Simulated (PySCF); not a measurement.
# C₅H₇Cl₂IO, a complex of two parts: NMR shifts and interaction energy, part 3 of 4

PySCF 2.14.0. Atoms count from 0, parts from 1. Earlier steps stand in the parts before.

## (8) Nuclear shieldings: 1400 fs

The job: settings as JSON, then the geometry in Å.

```
{"job": {"kind": "nmr", "xc": "PBE0", "basis": {"default": "pcSseg-1", "I": "def2-SVP"}, "pop": false}, "charge": 0, "multiplicity": 1, "parts": [{"atoms": "0-13", "charge": 0, "multiplicity": 1}, {"atoms": "14-15", "charge": 0, "multiplicity": 1}]}
C     -1.405561     3.720728     0.657088
C     -0.603464     2.427212     0.968895
C     -1.510759     1.305715     1.143931
O     -2.709729     1.429760     0.914982
C      0.755631     2.265535     0.918983
C      1.816027     3.319544     0.504706
Cl     2.699948     2.556374    -0.880391
H     -2.409814     3.688692     1.187384
H     -1.600916     3.787807    -0.375506
H     -0.887700     4.653460     0.974054
H     -1.125297     0.228142     1.186392
H      1.094117     1.254459     1.133460
H      1.339794     4.260680     0.230358
H      2.605076     3.446601     1.273400
I     -4.610717    -0.428968     1.662423
Cl    -6.296131    -2.036008     2.176858
```

Method: GIAO PBE0/pcSseg-1 I:def2-SVP NMR shielding, scalar relativity only through core potentials, gas phase.

What it wrote:

```text
coarse grid: 69048 points
cycle   1  E = -1483.4667361029  dE = -2.662e+01  |g| = 3.432e+00  |ddm| = 9.117e+00
cycle   2  E = -1411.6354067121  dE =  7.183e+01  |g| = 9.893e+00  |ddm| = 5.163e+01
cycle   3  E = -1486.1128827747  dE = -7.448e+01  |g| = 2.133e+00  |ddm| = 5.113e+01
cycle   4  E = -1486.5316011511  dE = -4.187e-01  |g| = 1.817e+00  |ddm| = 4.057e+00
cycle   5  E = -1486.6079255934  dE = -7.632e-02  |g| = 1.230e+00  |ddm| = 2.960e+00
cycle   6  E = -1487.3221387276  dE = -7.142e-01  |g| = 3.014e-01  |ddm| = 2.494e+00
cycle   7  E = -1487.3461585085  dE = -2.402e-02  |g| = 1.579e-01  |ddm| = 6.421e-01
cycle   8  E = -1487.3523980593  dE = -6.240e-03  |g| = 5.281e-02  |ddm| = 1.919e-01
cycle   9  E = -1487.3528679150  dE = -4.699e-04  |g| = 1.877e-02  |ddm| = 5.168e-02
cycle  10  E = -1487.3529477787  dE = -7.986e-05  |g| = 6.204e-03  |ddm| = 2.167e-02
cycle  11  E = -1487.3529578889  dE = -1.011e-05  |g| = 1.609e-03  |ddm| = 6.880e-03
cycle  12  E = -1487.3529584018  dE = -5.129e-07  |g| = 6.769e-04  |ddm| = 2.508e-03
final grid: 142392 points
cycle  13  E = -1487.3529664282  dE =  6.743e-08  |g| = 9.872e-04  |ddm| = 2.579e-03
cycle  14  E = -1487.3529659836  dE =  4.446e-07  |g| = 1.663e-03  |ddm| = 2.970e-03
cycle  15  E = -1487.3529666767  dE = -6.930e-07  |g| = 3.053e-04  |ddm| = 1.845e-03
cycle  16  E = -1487.3529666945  dE = -1.788e-08  |g| = 3.209e-05  |ddm| = 2.668e-04
cycle  17  E = -1487.3529666948  dE = -2.296e-10  |g| = 9.192e-06  |ddm| = 3.596e-05
converged SCF energy = -1487.3529666948

GIAO shielding tensors (ppm)
atom      isotropic    diamagn.    paramagn.     s11        s22        s33       span
  0 C      169.081     238.819     -69.739    156.881    170.167    180.194     23.313
  1 C       35.812     264.023    -228.212    -57.675     26.873    138.237    195.912
  2 C      -20.848     259.748    -280.597   -104.175    -44.511     86.141    190.316
  3 O     -326.191     395.665    -721.856   -927.937   -383.862    333.225   1261.162
  4 C       19.894     257.128    -237.235    -95.307     17.696    137.292    232.599
  5 C      133.549     249.982    -116.433    106.455    131.263    162.931     56.476
  6 Cl     813.604    1146.925    -333.321    627.097    736.347   1077.368    450.271
  7 H       27.722      25.793       1.929     21.992     27.622     33.552     11.561
  8 H       30.852      28.384       2.468     26.922     28.963     36.671      9.749
  9 H       29.447      24.635       4.812     24.373     29.446     34.521     10.149
 10 H       21.609      33.474     -11.865     18.261     20.685     25.881      7.620
 11 H       24.638      34.316      -9.678     20.720     24.073     29.120      8.401
 12 H       26.969      28.993      -2.023     21.789     26.629     32.491     10.701
 13 H       26.420      26.927      -0.507     20.931     25.522     32.807     11.877
 14 I          nan         nan         nan        nan        nan        nan        nan
 15 Cl    1147.594    1146.455       1.139   1131.725   1142.387   1168.670     36.945
```

It took 55 s on 1 thread of Intel Xeon Platinum 8259CL at 2.50GHz, shared host; peak memory 1.1 GiB.

In short: σ C2 -20.8, C4 19.9, C1 35.8, C5 133.5, H10 21.61, H11 24.64 ppm.

## (9) Interaction energy: PBE0-D3(BJ)/def2-SVP, 1400 fs

Settings changed since step 8:

```diff
@@ -1,2 +1,2 @@
-{"job": {"kind": "nmr", "xc": "PBE0", "basis": {"default": "pcSseg-1", "I": "def2-SVP"}, "pop": false}, "charge": 0, "multiplicity": 1, "parts": [{"atoms": "0-13", "charge": 0, "multiplicity": 1}, {"atoms": "14-15", "charge": 0, "multiplicity": 1}]}
+{"job": {"kind": "inter", "xc": "PBE0", "basis": "def2-SVP", "disp": "d3bj"}, "charge": 0, "multiplicity": 1, "parts": [{"atoms": "0-13", "charge": 0, "multiplicity": 1}, {"atoms": "14-15", "charge": 0, "multiplicity": 1}]}
 C     -1.405561     3.720728     0.657088
```

Level: PBE0-D3(BJ)/def2-SVP interaction energy, counterpoise and uncorrected, gas phase.

What it wrote:

```text
part 1, own basis, geometry of the cluster
coarse grid: 12480 points
cycle   1  E = -729.0822258126  dE =  6.702e-01  |g| = 7.943e-01  |ddm| = 3.896e+00
cycle   2  E = -728.4300566012  dE =  6.522e-01  |g| = 1.879e+00  |ddm| = 3.901e+00
cycle   3  E = -729.2186546206  dE = -7.886e-01  |g| = 1.461e-01  |ddm| = 3.236e+00
cycle   4  E = -729.2226289489  dE = -3.974e-03  |g| = 9.324e-02  |ddm| = 2.891e-01
cycle   5  E = -729.2247454875  dE = -2.117e-03  |g| = 2.403e-02  |ddm| = 1.092e-01
cycle   6  E = -729.2248543421  dE = -1.089e-04  |g| = 1.101e-02  |ddm| = 2.966e-02
cycle   7  E = -729.2248853890  dE = -3.105e-05  |g| = 3.088e-03  |ddm| = 1.298e-02
cycle   8  E = -729.2248874166  dE = -2.028e-06  |g| = 9.121e-04  |ddm| = 4.721e-03
final grid: 116600 points
cycle   9  E = -729.3159289133  dE = -1.142e-05  |g| = 1.081e-02  |ddm| = 2.916e-02
cycle  10  E = -729.3158547035  dE =  7.421e-05  |g| = 2.157e-02  |ddm| = 3.465e-02
cycle  11  E = -729.3159541949  dE = -9.949e-05  |g| = 2.449e-03  |ddm| = 2.574e-02
cycle  12  E = -729.3159555622  dE = -1.367e-06  |g| = 3.144e-04  |ddm| = 2.745e-03
cycle  13  E = -729.3159555870  dE = -2.479e-08  |g| = 8.533e-05  |ddm| = 4.845e-04
cycle  14  E = -729.3159555885  dE = -1.487e-09  |g| = 4.243e-05  |ddm| = 1.246e-04
cycle  15  E = -729.3159555889  dE = -4.306e-10  |g| = 1.270e-05  |ddm| = 5.069e-05
converged SCF energy = -729.3159555889

part 2, own basis, geometry of the cluster
coarse grid: 14344 points
cycle   1  E = -755.6708740691  dE = -2.914e+01  |g| = 3.043e+00  |ddm| = 8.204e+00
cycle   2  E = -755.7180867847  dE = -4.721e-02  |g| = 2.818e+00  |ddm| = 7.523e+00
cycle   3  E = -757.5542943698  dE = -1.836e+00  |g| = 3.743e-01  |ddm| = 3.891e+00
cycle   4  E = -757.5703396818  dE = -1.605e-02  |g| = 3.094e-01  |ddm| = 8.955e-01
cycle   5  E = -757.6031668917  dE = -3.283e-02  |g| = 1.826e-02  |ddm| = 4.137e-01
cycle   6  E = -757.6032394737  dE = -7.258e-05  |g| = 8.059e-03  |ddm| = 2.128e-02
cycle   7  E = -757.6032585078  dE = -1.903e-05  |g| = 7.503e-04  |ddm| = 9.034e-03
cycle   8  E = -757.6032586669  dE = -1.591e-07  |g| = 1.467e-04  |ddm| = 1.089e-03
final grid: 25792 points
cycle   9  E = -757.6032805544  dE = -1.651e-08  |g| = 1.567e-04  |ddm| = 5.295e-04
cycle  10  E = -757.6032805497  dE =  4.732e-09  |g| = 1.948e-04  |ddm| = 4.750e-04
cycle  11  E = -757.6032805632  dE = -1.351e-08  |g| = 2.852e-05  |ddm| = 2.918e-04
cycle  12  E = -757.6032805634  dE = -2.190e-10  |g| = 1.210e-06  |ddm| = 3.371e-05
converged SCF energy = -757.6032805634

part 1, own basis, relaxed alone: E = -729.3348787306 (as before)

part 2, own basis, relaxed alone: E = -757.6033071564 (as before)

cluster
final grid: 142392 points
cycle   1  E = -1486.9339352949  dE = -1.299e-02  |g| = 5.496e-02  |ddm| = 5.930e-01
cycle   2  E = -1486.9335325496  dE =  4.027e-04  |g| = 6.681e-02  |ddm| = 1.782e-01
cycle   3  E = -1486.9350114584  dE = -1.479e-03  |g| = 7.493e-03  |ddm| = 1.023e-01
cycle   4  E = -1486.9350256034  dE = -1.414e-05  |g| = 4.334e-03  |ddm| = 1.357e-02
cycle   5  E = -1486.9350290279  dE = -3.425e-06  |g| = 2.445e-03  |ddm| = 7.428e-03
cycle   6  E = -1486.9350303152  dE = -1.287e-06  |g| = 5.260e-04  |ddm| = 3.020e-03
cycle   7  E = -1486.9350303831  dE = -6.791e-08  |g| = 9.323e-05  |ddm| = 7.828e-04
cycle   8  E = -1486.9350303854  dE = -2.309e-09  |g| = 4.754e-05  |ddm| = 1.913e-04
cycle   9  E = -1486.9350303860  dE = -5.903e-10  |g| = 2.172e-05  |ddm| = 7.740e-05
converged SCF energy = -1486.9350303860

part 1 in the basis of the cluster
final grid: 142392 points
cycle   1  E = -729.3180769969  dE = -2.122e-03  |g| = 1.075e-02  |ddm| = 1.997e-01
cycle   2  E = -729.3180649194  dE =  1.208e-05  |g| = 1.684e-02  |ddm| = 3.677e-02
cycle   3  E = -729.3181209912  dE = -5.607e-05  |g| = 3.756e-03  |ddm| = 2.247e-02
cycle   4  E = -729.3181239040  dE = -2.913e-06  |g| = 1.210e-03  |ddm| = 4.834e-03
cycle   5  E = -729.3181243078  dE = -4.037e-07  |g| = 1.314e-04  |ddm| = 1.760e-03
cycle   6  E = -729.3181243117  dE = -3.905e-09  |g| = 4.532e-05  |ddm| = 1.938e-04
cycle   7  E = -729.3181243122  dE = -5.043e-10  |g| = 1.755e-05  |ddm| = 7.870e-05
converged SCF energy = -729.3181243122

part 2 in the basis of the cluster
final grid: 142392 points
cycle   1  E = -757.6035123392  dE = -2.314e-04  |g| = 1.111e-03  |ddm| = 1.339e-01
cycle   2  E = -757.6035131882  dE = -8.490e-07  |g| = 5.943e-04  |ddm| = 6.767e-03
cycle   3  E = -757.6035132553  dE = -6.715e-08  |g| = 4.154e-04  |ddm| = 1.425e-03
cycle   4  E = -757.6035133151  dE = -5.979e-08  |g| = 8.092e-05  |ddm| = 6.399e-04
cycle   5  E = -757.6035133168  dE = -1.633e-09  |g| = 1.065e-05  |ddm| = 1.281e-04
cycle   6  E = -757.6035133168  dE = -3.570e-11  |g| = 2.033e-06  |ddm| = 1.502e-05
converged SCF energy = -757.6035133168

Interaction energy (kcal/mol)
  counterpoise       -9.699
  uncorrected       -11.206
  dispersion part    -1.295
  deformation        12.018
  binding             2.319

Decomposition of the uncorrected value (kcal/mol)
  electrostatic      -9.695
  Pauli               8.621
  orbital            -8.837
  dispersion         -1.295

Charge of each part in the cluster: 0.062 -0.062
```

It took 58 s on 1 thread of Intel Xeon Platinum 8259CL at 2.50GHz, shared host; peak memory 0.72 GiB.

In short: -9.70 kcal/mol with counterpoise, basis-set superposition error 1.51.

## (10) Nuclear shieldings: 1700 fs

The job: settings as JSON, then the geometry in Å.

```
{"job": {"kind": "nmr", "xc": "PBE0", "basis": {"default": "pcSseg-1", "I": "def2-SVP"}, "pop": false}, "charge": 0, "multiplicity": 1, "parts": [{"atoms": "0-13", "charge": 0, "multiplicity": 1}, {"atoms": "14-15", "charge": 0, "multiplicity": 1}]}
C     -0.687959     3.637040     0.059860
C      0.036723     2.396270     0.364316
C     -0.800272     1.218826     0.731809
O     -1.955110     0.983733     0.610570
C      1.403789     2.184497     0.606134
C      2.448307     3.176764     0.268630
Cl     3.596705     2.368619    -0.783283
H     -1.483263     3.702151     0.830527
H     -1.129007     3.639578    -0.959141
H      0.082210     4.502409     0.077088
H     -0.077565     0.464694     1.332094
H      1.751775     1.201159     0.784597
H      2.055722     4.087644    -0.117062
H      3.079611     3.613297     1.124963
I     -4.464778    -0.963380     1.764521
Cl    -6.364321    -1.718328     2.888576
```

Level: GIAO PBE0/pcSseg-1 I:def2-SVP NMR shielding, scalar relativity only through core potentials, gas phase.

What it wrote:

```text
coarse grid: 69048 points
cycle   1  E = -1484.0283827987  dE = -2.700e+01  |g| = 3.312e+00  |ddm| = 9.033e+00
cycle   2  E = -1438.3417685033  dE =  4.569e+01  |g| = 8.479e+00  |ddm| = 4.772e+01
cycle   3  E = -1485.1240780489  dE = -4.678e+01  |g| = 2.085e+00  |ddm| = 4.741e+01
cycle   4  E = -1481.5509378053  dE =  3.573e+00  |g| = 2.835e+00  |ddm| = 8.694e+00
cycle   5  E = -1487.1782547698  dE = -5.627e+00  |g| = 7.560e-01  |ddm| = 7.368e+00
cycle   6  E = -1487.2859665548  dE = -1.077e-01  |g| = 4.581e-01  |ddm| = 1.401e+00
cycle   7  E = -1487.3296958782  dE = -4.373e-02  |g| = 1.110e-01  |ddm| = 4.240e-01
cycle   8  E = -1487.3323649854  dE = -2.669e-03  |g| = 6.097e-02  |ddm| = 1.371e-01
cycle   9  E = -1487.3331981164  dE = -8.331e-04  |g| = 2.730e-02  |ddm| = 6.607e-02
cycle  10  E = -1487.3334264104  dE = -2.283e-04  |g| = 1.356e-02  |ddm| = 4.636e-02
cycle  11  E = -1487.3334676627  dE = -4.125e-05  |g| = 5.301e-03  |ddm| = 1.782e-02
cycle  12  E = -1487.3334737680  dE = -6.105e-06  |g| = 1.583e-03  |ddm| = 6.364e-03
final grid: 142392 points
cycle  13  E = -1487.3334894404  dE =  1.164e-06  |g| = 2.646e-03  |ddm| = 4.979e-03
cycle  14  E = -1487.3334846377  dE =  4.803e-06  |g| = 4.947e-03  |ddm| = 7.395e-03
cycle  15  E = -1487.3334913590  dE = -6.721e-06  |g| = 5.060e-04  |ddm| = 4.819e-03
cycle  16  E = -1487.3334914236  dE = -6.457e-08  |g| = 5.865e-05  |ddm| = 5.199e-04
cycle  17  E = -1487.3334914242  dE = -6.639e-10  |g| = 2.247e-05  |ddm| = 7.426e-05
converged SCF energy = -1487.3334914242

GIAO shielding tensors (ppm)
atom      isotropic    diamagn.    paramagn.     s11        s22        s33       span
  0 C      166.919     242.664     -75.745    153.947    168.726    178.085     24.137
  1 C       25.210     269.024    -243.813    -73.042      7.700    140.973    214.014
  2 C      -11.772     254.781    -266.553    -89.674    -11.829     66.187    155.861
  3 O     -265.553     400.086    -665.639   -812.554   -320.092    335.987   1148.541
  4 C       13.559     253.492    -239.933   -108.916     13.352    136.242    245.159
  5 C      144.705     244.296     -99.591    121.723    132.327    180.066     58.343
  6 Cl     848.442    1145.103    -296.661    675.150    789.537   1080.640    405.490
  7 H       28.694      25.049       3.645     24.466     27.506     34.109      9.643
  8 H       28.850      26.791       2.059     24.974     26.715     34.862      9.888
  9 H       27.946      25.613       2.333     22.764     29.126     31.949      9.185
 10 H       21.598      33.085     -11.487     17.654     21.644     25.496      7.842
 11 H       24.997      33.482      -8.486     19.378     24.801     30.811     11.433
 12 H       27.727      29.258      -1.530     22.664     26.950     33.568     10.904
 13 H       26.136      24.680       1.456     20.258     25.206     32.945     12.687
 14 I          nan         nan         nan        nan        nan        nan        nan
 15 Cl    1258.417    1145.985     112.432   1158.398   1307.338   1309.516    151.118
```

Run time: 54 s. Hardware: 1 thread of Intel Xeon Platinum 8259CL at 2.50GHz, shared host; peak memory 1.1 GiB.

In short: σ C2 -11.8, C4 13.6, C1 25.2, C5 144.7, H10 21.60, H11 25.00 ppm.

## (11) Counterpoise and decomposition: PBE0-D3(BJ)/def2-SVP, 1700 fs

Settings changed since step 10:

```diff
@@ -1,2 +1,2 @@
-{"job": {"kind": "nmr", "xc": "PBE0", "basis": {"default": "pcSseg-1", "I": "def2-SVP"}, "pop": false}, "charge": 0, "multiplicity": 1, "parts": [{"atoms": "0-13", "charge": 0, "multiplicity": 1}, {"atoms": "14-15", "charge": 0, "multiplicity": 1}]}
+{"job": {"kind": "inter", "xc": "PBE0", "basis": "def2-SVP", "disp": "d3bj"}, "charge": 0, "multiplicity": 1, "parts": [{"atoms": "0-13", "charge": 0, "multiplicity": 1}, {"atoms": "14-15", "charge": 0, "multiplicity": 1}]}
 C     -0.687959     3.637040     0.059860
```

Method: PBE0-D3(BJ)/def2-SVP interaction energy, counterpoise and uncorrected, gas phase.

What it wrote:

```text
part 1, own basis, geometry of the cluster
coarse grid: 12480 points
cycle   1  E = -729.0938920365  dE =  8.235e-01  |g| = 7.485e-01  |ddm| = 3.947e+00
cycle   2  E = -728.6508266595  dE =  4.431e-01  |g| = 1.636e+00  |ddm| = 3.088e+00
cycle   3  E = -729.2117383956  dE = -5.609e-01  |g| = 1.202e-01  |ddm| = 2.415e+00
cycle   4  E = -729.2147163342  dE = -2.978e-03  |g| = 6.569e-02  |ddm| = 2.382e-01
cycle   5  E = -729.2157131776  dE = -9.968e-04  |g| = 2.316e-02  |ddm| = 8.495e-02
cycle   6  E = -729.2158324486  dE = -1.193e-04  |g| = 8.571e-03  |ddm| = 2.910e-02
cycle   7  E = -729.2158518769  dE = -1.943e-05  |g| = 1.817e-03  |ddm| = 1.014e-02
cycle   8  E = -729.2158526366  dE = -7.597e-07  |g| = 4.666e-04  |ddm| = 3.294e-03
final grid: 116600 points
cycle   9  E = -729.3062737148  dE = -1.329e-05  |g| = 1.033e-02  |ddm| = 2.956e-02
cycle  10  E = -729.3062138052  dE =  5.991e-05  |g| = 1.993e-02  |ddm| = 3.251e-02
cycle  11  E = -729.3062966312  dE = -8.283e-05  |g| = 1.835e-03  |ddm| = 2.339e-02
cycle  12  E = -729.3062974167  dE = -7.855e-07  |g| = 2.595e-04  |ddm| = 2.032e-03
cycle  13  E = -729.3062974319  dE = -1.521e-08  |g| = 9.738e-05  |ddm| = 4.164e-04
cycle  14  E = -729.3062974337  dE = -1.820e-09  |g| = 5.506e-05  |ddm| = 1.435e-04
cycle  15  E = -729.3062974345  dE = -7.822e-10  |g| = 9.932e-06  |ddm| = 6.197e-05
converged SCF energy = -729.3062974345

part 2, own basis, geometry of the cluster
coarse grid: 14344 points
cycle   1  E = -755.6691043066  dE = -2.910e+01  |g| = 3.059e+00  |ddm| = 8.214e+00
cycle   2  E = -755.7196040016  dE = -5.050e-02  |g| = 2.824e+00  |ddm| = 7.535e+00
cycle   3  E = -757.5570765634  dE = -1.837e+00  |g| = 3.663e-01  |ddm| = 3.897e+00
cycle   4  E = -757.5746671839  dE = -1.759e-02  |g| = 2.917e-01  |ddm| = 8.627e-01
cycle   5  E = -757.6032140092  dE = -2.855e-02  |g| = 1.895e-02  |ddm| = 3.895e-01
cycle   6  E = -757.6032965812  dE = -8.257e-05  |g| = 7.425e-03  |ddm| = 2.165e-02
cycle   7  E = -757.6033127947  dE = -1.621e-05  |g| = 6.557e-04  |ddm| = 8.512e-03
cycle   8  E = -757.6033129133  dE = -1.186e-07  |g| = 1.338e-04  |ddm| = 9.574e-04
final grid: 25792 points
cycle   9  E = -757.6033278811  dE = -1.365e-08  |g| = 1.252e-04  |ddm| = 4.621e-04
cycle  10  E = -757.6033278793  dE =  1.811e-09  |g| = 1.453e-04  |ddm| = 3.747e-04
cycle  11  E = -757.6033278868  dE = -7.518e-09  |g| = 2.386e-05  |ddm| = 2.228e-04
cycle  12  E = -757.6033278870  dE = -1.476e-10  |g| = 8.366e-07  |ddm| = 2.843e-05
converged SCF energy = -757.6033278870

part 1, own basis, relaxed alone: E = -729.3348787306 (as before)

part 2, own basis, relaxed alone: E = -757.6033071564 (as before)

cluster
final grid: 142392 points
cycle   1  E = -1486.9163171988  dE = -2.904e-03  |g| = 3.000e-02  |ddm| = 2.745e-01
cycle   2  E = -1486.9160640936  dE =  2.531e-04  |g| = 4.595e-02  |ddm| = 1.018e-01
cycle   3  E = -1486.9166216766  dE = -5.576e-04  |g| = 6.690e-03  |ddm| = 5.654e-02
cycle   4  E = -1486.9166308995  dE = -9.223e-06  |g| = 2.853e-03  |ddm| = 1.153e-02
cycle   5  E = -1486.9166330787  dE = -2.179e-06  |g| = 5.462e-04  |ddm| = 4.093e-03
cycle   6  E = -1486.9166331734  dE = -9.470e-08  |g| = 1.988e-04  |ddm| = 1.127e-03
cycle   7  E = -1486.9166331812  dE = -7.848e-09  |g| = 1.039e-04  |ddm| = 2.950e-04
cycle   8  E = -1486.9166331843  dE = -3.046e-09  |g| = 1.870e-05  |ddm| = 1.311e-04
cycle   9  E = -1486.9166331844  dE = -1.419e-10  |g| = 4.813e-06  |ddm| = 5.073e-05
converged SCF energy = -1486.9166331844

part 1 in the basis of the cluster
final grid: 142392 points
cycle   1  E = -729.3074703611  dE = -1.173e-03  |g| = 6.225e-03  |ddm| = 1.226e-01
cycle   2  E = -729.3074751345  dE = -4.773e-06  |g| = 8.255e-03  |ddm| = 1.975e-02
cycle   3  E = -729.3074879998  dE = -1.287e-05  |g| = 2.369e-03  |ddm| = 1.209e-02
cycle   4  E = -729.3074891013  dE = -1.102e-06  |g| = 7.400e-04  |ddm| = 2.979e-03
cycle   5  E = -729.3074892458  dE = -1.445e-07  |g| = 9.545e-05  |ddm| = 9.673e-04
cycle   6  E = -729.3074892478  dE = -2.066e-09  |g| = 3.301e-05  |ddm| = 1.226e-04
cycle   7  E = -729.3074892481  dE = -2.788e-10  |g| = 1.035e-05  |ddm| = 4.933e-05
converged SCF energy = -729.3074892481

part 2 in the basis of the cluster
final grid: 142392 points
cycle   1  E = -757.6033980493  dE = -6.975e-05  |g| = 5.443e-04  |ddm| = 6.121e-02
cycle   2  E = -757.6033982959  dE = -2.466e-07  |g| = 1.610e-04  |ddm| = 3.289e-03
cycle   3  E = -757.6033982978  dE = -1.840e-09  |g| = 1.543e-04  |ddm| = 4.756e-04
cycle   4  E = -757.6033983058  dE = -8.027e-09  |g| = 2.875e-05  |ddm| = 2.288e-04
cycle   5  E = -757.6033983060  dE = -2.281e-10  |g| = 3.477e-06  |ddm| = 4.436e-05
converged SCF energy = -757.6033983060

Interaction energy (kcal/mol)
  counterpoise       -4.366
  uncorrected        -5.158
  dispersion part    -0.761
  deformation        17.974
  binding            13.608

Decomposition of the uncorrected value (kcal/mol)
  electrostatic      -3.008
  Pauli               0.631
  orbital            -2.020
  dispersion         -0.761

Charge of each part in the cluster: 0.011 -0.011
```

Run time: 54 s. Hardware: 1 thread of Intel Xeon Platinum 8259CL at 2.50GHz, shared host; peak memory 0.72 GiB.

In short: -4.37 kcal/mol with counterpoise, basis-set superposition error 0.79.

(Part 3 of 4 ends here.)
